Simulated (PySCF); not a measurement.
# SbO2⁻: changing the method

Starting from one script, swap the method and compare what comes out for SbO2⁻.

The runs use PySCF 2.14.0; each script names its method and basis.

1 further run of the same task is left out (for a known fault of the program).

## 1. The starting structure

SbO2⁻: 3 atoms, charge -1, spin multiplicity 1.

Bond lengths: Sb1–O2 1.846 Å, Sb1–O3 1.846 Å. Angles: O2–Sb1–O3 111.2°.

## 2. The run that the others are compared with

File input.py:

```python
from pyscf import gto, scf
from pyscf.geomopt.geometric_solver import optimize

mol = gto.M(
    atom='Sb -0.0156 -0.2176 0; O 0.0589 0.8226 1.523; O 0.0589 0.8226 -1.523',
    basis='lanl2dz',
    ecp={'Sb': 'lanl2dz'},
    charge=-1,
    spin=0,
    verbose=3,
)
mf = scf.RHF(mol)
mf.kernel()
mol_eq = optimize(mf, maxsteps=30)
print('optimised geometry (angstrom)')
print(mol_eq.tostring('raw'))
print('orbital energies (hartree):', mf.mo_energy[..., max(0, mol.nelec[1]-3):mol.nelec[0]+3].round(4))
```

On the command line:

```console
OMP_NUM_THREADS=1 python input.py
```

Output:

```text
converged SCF energy = -154.893547257386
input.py

Current date and time:

#|     Arguments passed to driver run_optimizer():      |#
logIni                    <dir>
maxiter                   30
----------------------------------------------------------
Custom engine selected.
Bonds will be generated from interatomic distances less than 1.20 times sum of covalent radii
9 internal coordinates being used (instead of 9 Cartesians)
Internal coordinate system (atoms numbered from 1):
Distance 1-2
Distance 1-3
Angle 2-1-3
Translation-X 1-3
Translation-Y 1-3
Translation-Z 1-3
Rotation-A 1-3
Rotation-B 1-3
Rotation-C 1-3
> ===== Optimization Info: ====
> Job type: Energy minimization
> Maximum number of optimization cycles: 30
> Initial / maximum trust radius (Angstrom): 0.100 / 0.300
> Convergence Criteria:
> Will converge when all 5 criteria are reached:
>  |Delta-E| < 1.00e-06
>  RMS-Grad  < 3.00e-04
>  Max-Grad  < 4.50e-04
>  RMS-Disp  < 1.20e-03
>  Max-Disp  < 1.80e-03
> === End Optimization Info ===

Geometry optimization cycle 1
Cartesian coordinates (Angstrom)
 Atom        New coordinates             dX        dY        dZ
  Sb  -0.015600  -0.217600   0.000000    0.000000  0.000000  0.000000
   O   0.058900   0.822600   1.523000   -0.000000 -0.000000  0.000000
   O   0.058900   0.822600  -1.523000   -0.000000 -0.000000  0.000000

WARN: Mole.unit (angstrom) is changed to Bohr

converged SCF energy = -154.893547257391
--------------- RHF_Scanner gradients ---------------
         x                y                z
0 Sb    -0.0005636405    -0.0078697835    -0.0000000000
1 O     0.0002818203     0.0039348918     0.0022081638
2 O     0.0002818203     0.0039348918    -0.0022081638
----------------------------------------------
cycle 1: E = -154.893547257  dE = -154.894  norm(grad) = 0.0101552
Step    0 : Gradient = 5.863e-03/7.890e-03 (rms/max) Energy = -154.8935472574
Hessian Eigenvalues: 5.00000e-02 5.00000e-02 5.00000e-02 ... 2.28150e-01 2.28150e-01 2.50000e-01

Geometry optimization cycle 2
Cartesian coordinates (Angstrom)
 Atom        New coordinates             dX        dY        dZ
  Sb  -0.014332  -0.199892   0.000000    0.001268  0.017708  0.000000
   O   0.058266   0.813746   1.529629   -0.000634 -0.008854  0.006629
   O   0.058266   0.813746  -1.529629   -0.000634 -0.008854 -0.006629
converged SCF energy = -154.893663567265
--------------- RHF_Scanner gradients ---------------
         x                y                z
0 Sb     0.0002116706     0.0029554335     0.0000000000
1 O    -0.0001058353    -0.0014777167    -0.0016959597
2 O    -0.0001058353    -0.0014777167     0.0016959597
----------------------------------------------
cycle 2: E = -154.893663567  dE = -0.00011631  norm(grad) = 0.0043499
Step    1 : Displace = 1.367e-02/1.775e-02 (rms/max) Trust = 1.000e-01 (=) Grad = 2.511e-03/2.963e-03 (rms/max) E (change) = -154.8936635673 (-1.163e-04) Quality = 0.684
Hessian Eigenvalues: 5.00000e-02 5.00000e-02 5.00000e-02 ... 2.28150e-01 2.28268e-01 3.29248e-01

Geometry optimization cycle 3
Cartesian coordinates (Angstrom)
 Atom        New coordinates             dX        dY        dZ
  Sb  -0.014520  -0.202516  -0.000000   -0.000188 -0.002624 -0.000000
   O   0.058360   0.815058   1.531464    0.000094  0.001312  0.001835
   O   0.058360   0.815058  -1.531464    0.000094  0.001312 -0.001835
converged SCF energy = -154.893679135384
--------------- RHF_Scanner gradients ---------------
         x                y                z
0 Sb    -0.0000120676    -0.0001684927     0.0000000001
1 O     0.0000060338     0.0000842463     0.0002789953
2 O     0.0000060338     0.0000842463    -0.0002789954
----------------------------------------------
cycle 3: E = -154.893679135  dE = -1.55681e-05  norm(grad) = 0.000445511
Step    2 : Displace = 2.388e-03/2.630e-03 (rms/max) Trust = 1.000e-01 (=) Grad = 2.572e-04/2.915e-04 (rms/max) E (change) = -154.8936791354 (-1.557e-05) Quality = 0.919
Hessian Eigenvalues: 5.00000e-02 5.00000e-02 5.00000e-02 ... 2.28150e-01 2.31013e-01 3.56000e-01

Geometry optimization cycle 4
Cartesian coordinates (Angstrom)
 Atom        New coordinates             dX        dY        dZ
  Sb  -0.014557  -0.203036  -0.000000   -0.000037 -0.000519 -0.000000
   O   0.058378   0.815318   1.530415    0.000019  0.000260 -0.001049
   O   0.058378   0.815318  -1.530415    0.000019  0.000260  0.001049
converged SCF energy = -154.893679473358
--------------- RHF_Scanner gradients ---------------
         x                y                z
0 Sb    -0.0000018399    -0.0000256900     0.0000000000
1 O     0.0000009200     0.0000128450    -0.0000239088
2 O     0.0000009200     0.0000128450     0.0000239087
----------------------------------------------
cycle 4: E = -154.893679473  dE = -3.37974e-07  norm(grad) = 4.62418e-05
Step    3 : Displace = 9.322e-04/1.081e-03 (rms/max) Trust = 1.414e-01 (+) Grad = 2.670e-05/2.716e-05 (rms/max) E (change) = -154.8936794734 (-3.380e-07) Quality = 0.789
Hessian Eigenvalues: 5.00000e-02 5.00000e-02 5.00000e-02 ... 2.28150e-01 2.31013e-01 3.56000e-01
Converged! =D

    #| If this code has benefited your research, please support us by citing: |#
    #| Wang, L.-P.; Song, C.C. (2016) "Geometry optimization made simple with |#
    #| translation and rotation coordinates", J. Chem, Phys. 144, 214108.     |#
    #|                                     |#
optimised geometry (angstrom)
Sb         -0.01455688       -0.20303552       -0.00000000
O           0.05837844        0.81531776        1.53041521
O           0.05837844        0.81531776       -1.53041521
orbital energies (hartree): [-0.1896 -0.1626 -0.145   0.2115  0.3312  0.3566]
```

Wall time 5.5 s (1 thread of Arm Neoverse N1, shared host); peak memory 0.13 GiB.

It gives: at the starting geometry E(SCF) = -154.893547 Eh; the optimisation lowers the energy by 0.004 eV.

The steps of the relaxation:

```csv
step,energy from step 1 (hartree)
1,0.000000
2,-0.000116
3,-0.000132
4,-0.000132
```

Distances of close pairs at the start and the end, largest changes first:

```csv
bond,before (Å),after (Å),change (Å)
Sb1–O2,1.846,1.840,-0.006
Sb1–O3,1.846,1.840,-0.006
```

## 3. CASCI

Edit 1 changes step after the SCF: optimize → casci; active space: none → 4 electrons in 4 orbitals.

File input.py:

```python
from pyscf import gto, scf, mcscf

mol = gto.M(
    atom='Sb -0.0156 -0.2176 0; O 0.0589 0.8226 1.523; O 0.0589 0.8226 -1.523',
    basis='lanl2dz',
    ecp={'Sb': 'lanl2dz'},
    charge=-1,
    spin=0,
    verbose=3,
)
mf = scf.RHF(mol)
mf.kernel()
mc = mcscf.CASCI(mf, 4, 4)
mc.kernel()
mc.analyze()
mf.dip_moment()
print('orbital energies (hartree):', mf.mo_energy[..., max(0, mol.nelec[1]-3):mol.nelec[0]+3].round(4))
```

On the command line:

```console
OMP_NUM_THREADS=1 python input.py
```

Output:

```text
converged SCF energy = -154.893547257386
CASCI E = -154.915377983604  E(CI) = -2.74962968487449  S^2 = 0.0000000

WARN: System has nonzero charge -1; the dipole moment is origin-dependent.
Location of origin: [0. 0. 0.]

Dipole moment(X, Y, Z, Debye): -0.47780, -6.67230,  0.00000
orbital energies (hartree): [-0.1896 -0.1626 -0.145   0.2115  0.3312  0.3566]
```

Run time: 1.4 s. Hardware: 1 thread of Arm Neoverse N1, shared host; peak memory 0.14 GiB.

Outcome: E(SCF) = -154.893547 Eh (no change), E(CAS) − E(SCF) = -0.02183 Eh.

The dipole of an ion depends on the origin.

## 4. ROHF

Edit 2 changes SCF type: RHF → ROHF.

input.py: that of step 2 with these lines changed.

```diff
@@ -11,3 +11,3 @@
 )
-mf = scf.RHF(mol)
+mf = scf.ROHF(mol)
 mf.kernel()
```

On the command line:

```console
OMP_NUM_THREADS=1 python input.py
```

Output:

```text
converged SCF energy = -154.893547257386
input.py

Current date and time:

#|     Arguments passed to driver run_optimizer():      |#
logIni                    <dir>
maxiter                   30
----------------------------------------------------------
Custom engine selected.
Bonds will be generated from interatomic distances less than 1.20 times sum of covalent radii
9 internal coordinates being used (instead of 9 Cartesians)
Internal coordinate system (atoms numbered from 1):
Distance 1-2
Distance 1-3
Angle 2-1-3
Translation-X 1-3
Translation-Y 1-3
Translation-Z 1-3
Rotation-A 1-3
Rotation-B 1-3
Rotation-C 1-3
> ===== Optimization Info: ====
> Job type: Energy minimization
> Maximum number of optimization cycles: 30
> Initial / maximum trust radius (Angstrom): 0.100 / 0.300
> Convergence Criteria:
> Will converge when all 5 criteria are reached:
>  |Delta-E| < 1.00e-06
>  RMS-Grad  < 3.00e-04
>  Max-Grad  < 4.50e-04
>  RMS-Disp  < 1.20e-03
>  Max-Disp  < 1.80e-03
> === End Optimization Info ===

Geometry optimization cycle 1
Cartesian coordinates (Angstrom)
 Atom        New coordinates             dX        dY        dZ
  Sb  -0.015600  -0.217600   0.000000    0.000000  0.000000  0.000000
   O   0.058900   0.822600   1.523000   -0.000000 -0.000000  0.000000
   O   0.058900   0.822600  -1.523000   -0.000000 -0.000000  0.000000

WARN: Mole.unit (angstrom) is changed to Bohr

converged SCF energy = -154.893547257391
--------------- ROHF_Scanner gradients ---------------
         x                y                z
0 Sb    -0.0005636432    -0.0078698210     0.0000000000
1 O     0.0002818216     0.0039349105     0.0022081683
2 O     0.0002818216     0.0039349105    -0.0022081683
----------------------------------------------
cycle 1: E = -154.893547257  dE = -154.894  norm(grad) = 0.0101553
Step    0 : Gradient = 5.863e-03/7.890e-03 (rms/max) Energy = -154.8935472574
Hessian Eigenvalues: 5.00000e-02 5.00000e-02 5.00000e-02 ... 2.28150e-01 2.28150e-01 2.50000e-01

Geometry optimization cycle 2
Cartesian coordinates (Angstrom)
 Atom        New coordinates             dX        dY        dZ
  Sb  -0.014332  -0.199892  -0.000000    0.001268  0.017708 -0.000000
   O   0.058266   0.813746   1.529629   -0.000634 -0.008854  0.006629
   O   0.058266   0.813746  -1.529629   -0.000634 -0.008854 -0.006629
converged SCF energy = -154.893663566795
--------------- ROHF_Scanner gradients ---------------
         x                y                z
0 Sb     0.0002116729     0.0029554649    -0.0000000002
1 O    -0.0001058364    -0.0014777324    -0.0016959578
2 O    -0.0001058364    -0.0014777325     0.0016959580
----------------------------------------------
cycle 2: E = -154.893663567  dE = -0.000116309  norm(grad) = 0.00434993
Step    1 : Displace = 1.367e-02/1.775e-02 (rms/max) Trust = 1.000e-01 (=) Grad = 2.511e-03/2.963e-03 (rms/max) E (change) = -154.8936635668 (-1.163e-04) Quality = 0.684
Hessian Eigenvalues: 5.00000e-02 5.00000e-02 5.00000e-02 ... 2.28150e-01 2.28268e-01 3.29248e-01

Geometry optimization cycle 3
Cartesian coordinates (Angstrom)
 Atom        New coordinates             dX        dY        dZ
  Sb  -0.014520  -0.202516   0.000000   -0.000188 -0.002624  0.000000
   O   0.058360   0.815058   1.531464    0.000094  0.001312  0.001835
   O   0.058360   0.815058  -1.531464    0.000094  0.001312 -0.001835
converged SCF energy = -154.8936791354
--------------- ROHF_Scanner gradients ---------------
         x                y                z
0 Sb    -0.0000120671    -0.0001684855    -0.0000000028
1 O     0.0000060336     0.0000842435     0.0002789831
2 O     0.0000060335     0.0000842420    -0.0002789803
----------------------------------------------
cycle 3: E = -154.893679135  dE = -1.55686e-05  norm(grad) = 0.00044549
Step    2 : Displace = 2.388e-03/2.631e-03 (rms/max) Trust = 1.000e-01 (=) Grad = 2.572e-04/2.915e-04 (rms/max) E (change) = -154.8936791354 (-1.557e-05) Quality = 0.920
Hessian Eigenvalues: 5.00000e-02 5.00000e-02 5.00000e-02 ... 2.28150e-01 2.31013e-01 3.55998e-01

Geometry optimization cycle 4
Cartesian coordinates (Angstrom)
 Atom        New coordinates             dX        dY        dZ
  Sb  -0.014557  -0.203035   0.000000   -0.000037 -0.000519  0.000000
   O   0.058378   0.815318   1.530415    0.000019  0.000260 -0.001049
   O   0.058378   0.815318  -1.530415    0.000019  0.000260  0.001049
converged SCF energy = -154.893679473363
--------------- ROHF_Scanner gradients ---------------
         x                y                z
0 Sb    -0.0000018473    -0.0000257927    -0.0000000013
1 O     0.0000009237     0.0000128964    -0.0000238445
2 O     0.0000009236     0.0000128963     0.0000238458
----------------------------------------------
cycle 4: E = -154.893679473  dE = -3.37963e-07  norm(grad) = 4.62622e-05
Step    3 : Displace = 9.321e-04/1.081e-03 (rms/max) Trust = 1.414e-01 (+) Grad = 2.671e-05/2.713e-05 (rms/max) E (change) = -154.8936794734 (-3.380e-07) Quality = 0.789
Hessian Eigenvalues: 5.00000e-02 5.00000e-02 5.00000e-02 ... 2.28150e-01 2.31013e-01 3.55998e-01
Converged! =D

    #| If this code has benefited your research, please support us by citing: |#
    #| Wang, L.-P.; Song, C.C. (2016) "Geometry optimization made simple with |#
    #| translation and rotation coordinates", J. Chem, Phys. 144, 214108.     |#
    #|                                     |#
optimised geometry (angstrom)
Sb         -0.01455688       -0.20303547        0.00000001
O           0.05837844        0.81531774        1.53041524
O           0.05837844        0.81531773       -1.53041525
orbital energies (hartree): [-0.1896 -0.1626 -0.145   0.2115  0.3312  0.3566]
```

Run time: 5.7 s. Hardware: 1 thread of Arm Neoverse N1, shared host.

Outcome: at the starting geometry E(SCF) = -154.893547 Eh (no change); the optimisation lowers the energy by 0.004 eV.

The steps of the relaxation:

```csv
step,energy from step 1 (hartree)
1,0.000000
2,-0.000116
3,-0.000132
4,-0.000132
```

Close pairs (by a distance rule), those that changed most:

```
  bond  before (Å)  after (Å)  change (Å)
Sb1–O2       1.846      1.840      -0.006
Sb1–O3       1.846      1.840      -0.006
```

## 5. Pw91 (RKS)

Edit 3 changes functional: none (Hartree–Fock) → pw91; SCF type: RHF → RKS; step after the SCF: optimize → analyze.

File input.py:

```python
from pyscf import gto, dft

mol = gto.M(
    atom='Sb -0.0156 -0.2176 0; O 0.0589 0.8226 1.523; O 0.0589 0.8226 -1.523',
    basis='lanl2dz',
    ecp={'Sb': 'lanl2dz'},
    charge=-1,
    spin=0,
    verbose=3,
)
mf = dft.RKS(mol, xc='pw91')
mf.kernel()
mf.mulliken_pop()
mf.dip_moment()
print('orbital energies (hartree):', mf.mo_energy[..., max(0, mol.nelec[1]-3):mol.nelec[0]+3].round(4))
```

On the command line:

```console
OMP_NUM_THREADS=1 python input.py
```

Output:

```text
converged SCF energy = -155.83956013483
 ** Mulliken pop  **
pop of  0 Sb 5s           0.50463
pop of  0 Sb 6s           1.34105
pop of  0 Sb 5px          0.47660
pop of  0 Sb 5py          0.60726
pop of  0 Sb 5pz          0.50664
pop of  0 Sb 6px          0.45100
pop of  0 Sb 6py          0.31885
pop of  0 Sb 6pz          0.12581
pop of  1 O 1s            1.99909
pop of  1 O 2s            0.94378
pop of  1 O 3s            1.00442
pop of  1 O 2px           1.00636
pop of  1 O 2py           1.19021
pop of  1 O 2pz           1.09814
pop of  1 O 3px           0.53098
pop of  1 O 3py           0.56877
pop of  1 O 3pz           0.49233
pop of  2 O 1s            1.99909
pop of  2 O 2s            0.94378
pop of  2 O 3s            1.00442
pop of  2 O 2px           1.00636
pop of  2 O 2py           1.19021
pop of  2 O 2pz           1.09814
pop of  2 O 3px           0.53098
pop of  2 O 3py           0.56877
pop of  2 O 3pz           0.49233
 ** Mulliken atomic charges  **
charge of    0Sb =      0.66815
charge of    1O =     -0.83407
charge of    2O =     -0.83407

WARN: System has nonzero charge -1; the dipole moment is origin-dependent.
Location of origin: [0. 0. 0.]

Dipole moment(X, Y, Z, Debye): -0.34881, -4.87148,  0.00000
orbital energies (hartree): [-0.0024  0.0103  0.0281  0.0999  0.2032  0.2079]
```

Wall time 2.5 s (1 thread of Arm Neoverse N1, shared host); peak memory 0.16 GiB.

This run: E(SCF) = -155.839560 Eh.

The dipole of an ion depends on the origin.

(Continued in part 2 of 2.)
